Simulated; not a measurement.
# HfPbO3: one candidate of a structure search, part 2 of 2

Where does this trial cell of HfPbO3 go when cell and atoms are let free?

DFT PBE, scalar-relativistic, plane waves, PAW.

## Step 4: Final relaxation

The end of the coarse run is made exact in the group found at a tolerance of 0.06 Å and reduced to its primitive cell.

Contents of input.yaml:

```yaml
crystal:
  lattice:
    - [4.5780148361, 0.0, 0.0]
    - [-2.2890074181, 3.964677147, 0.0]
    - [0.0, 0.0, 5.9417926136]
  atoms:
    - { symbol: Hf, position: [0.0, 0.0, 0.0] }
    - { symbol: Pb, position: [0.0, 0.0, 0.5] }
    - { symbol: O, position: [0.5, 0.0, 0.5] }
    - { symbol: O, position: [0.0, 0.5, 0.5] }
    - { symbol: O, position: [0.5, 0.5, 0.5] }
basis:
  ecutwfc: 420
kpoints:
  mp_grid: { grid: [12, 12, 6] }
hamiltonian:
  xc: pbe
scf:
  occupations: { method: gaussian, width: 0.1 }
output:
  forces: true
  stress: true
  eigenvalues: true
relax:
  adjacent_minimum: "off"
  f_tol: 0.01
  max_steps: 80
  cell: { stress_tol: 0.05 }
```

The run is started by

```
dft run input.yaml --threads 1 --pin off --max-ram 2560MiB --backend cpu --events-out ev --progress --plain --runs-dir out
```

The program printed, shortened:

```text
Warning: RAYON_NUM_THREADS=1 ignored (pool sized by the plan → 1); use --threads N
[...]
Pseudopotentials: kind: paw
Pseudopotential: Hf, paw, valence charge 26, recommended cutoff 420 eV (normal), Hf.paw
Pseudopotential: Pb, paw, valence charge 14, recommended cutoff 420 eV (normal), Pb.paw
Pseudopotential: O, paw, valence charge 6, recommended cutoff 420 eV (normal), O.paw
Functional definition: PBE
[...]
Crystal: 5 atoms, lattice volume = 107.846 Å³
Basis set: ecut = 420 eV, 2125 PW (Γ), exchange–correlation on 64×64×80 points (8 copies of the dense FFT grid, shifted against one another)
Bands: 35, of which v1, the nominal top of the filled ones, is band 29 counted from 1 (28 counted from 0)
Symmetry: 24 space group operations
Space group: P6/mmm (ITA 191), of the structure as read, at distance tolerance 4.8e-5 Å
k-points: 76 of 864
[...]
        0.031938      -0.000000       0.000000
       -0.000000       0.031938       0.000000
        0.000000       0.000000      -0.029284
  P = ⅓ Tr σ = 0.0115 GPa (0.115 kbar)
--- Band table (eV; the first three rows and the last of 76) ---
[...]
--- Relaxed structure (2 steps of the walk, 2 accepted, 1 SCFs on fresh bases) ---
  F+E_penalty+E_count = -29316.34744867 eV   max|allowed force component| = 1.901e-29 eV/Å   (the final SCF, on the basis selected at the relaxed cell)
  cell:  # Å, volume = 108.0074 Å³
    - [4.582316861228957, 2.8894716473984648e-11, 0.0]
    - [-2.2911584306395016, 3.968402809999601, 0.0]
    - [0.0, 0.0, 5.93954028570943]
  atoms:
    - { symbol: Hf, position: [3.6016423377887905e-36, 4.048101675920136e-36, 0.0] }
    - { symbol: Pb, position: [-1.0517276665339148e-36, 7.657834697568416e-48, 0.49999999999999994] }
    - { symbol: O, position: [0.49999999999999994, 0.0, 0.49999999999999994] }
    - { symbol: O, position: [5.551115123125783e-17, 0.49999999999999994, 0.49999999999999994] }
    - { symbol: O, position: [0.5, 0.4999999999999999, 0.49999999999999994] }
```

Run time: 52 s. Hardware: 1 thread of Arm Neoverse V2, shared host; peak memory 0.53 GiB.

Step by step:

```
step  energy from step 1 (eV/cell)  largest force component (eV/Å)  pressure (GPa)  volume (Å³)
   1                        0.0000                          0.0000            0.13       107.85
   2                        0.0002                          0.0000            0.01       108.01
   3                       -0.0001                          0.0000            0.01       108.01
```

Step 1 is the start. Step 3 repeats the geometry before it on a plane-wave basis chosen anew for that cell, so its energy need not be comparable with the rows above.

|  | before | after | change |
| --- | --- | --- | --- |
| a (Å) | 4.578 | 4.582 | +0.1 % |
| b (Å) | 4.578 | 4.582 | +0.1 % |
| c (Å) | 5.942 | 5.940 | 0.0 % |
| volume (Å³/atom) | 21.57 | 21.60 | +0.2 % |
| shortest distance (Å) | 2.289 | 2.291 | +0.1 % |
| space group (0.01 Å) | P6/mmm | P6/mmm | same |

The run keeps the 24 symmetry operations of the start, so it could not have lowered the symmetry.

## Step 5: What came out

The summary covers parts 1 to 2. Changes of volume or cell count from the first structure of part 1.

| quantity | value |
| --- | --- |
| symmetry at the end (tolerance 0.05 Å) | space group P6/mmm (No. 191) |
| conventional cell | a = 4.582 Å, b = 4.582 Å, c = 5.940 Å, α = 90.00°, β = 90.00°, γ = 120.00° |
| volume | 21.60 Å³/atom |
| energy over the elements (uncorrected; H, N, O, F and Cl as molecules) | +1.27 eV/atom |
| gap on the mesh | none (metal) |

**Reading.** The space group P6/mmm (No. 191) is kept, and the volume per atom grows by 15.5 % from the first guess. The formation energy is positive, so the separate elements lie lower. No finished test with a distortion of lower symmetry is shown, so the end may be a saddle point. Spin-orbit coupling is left out for Hf, Pb.
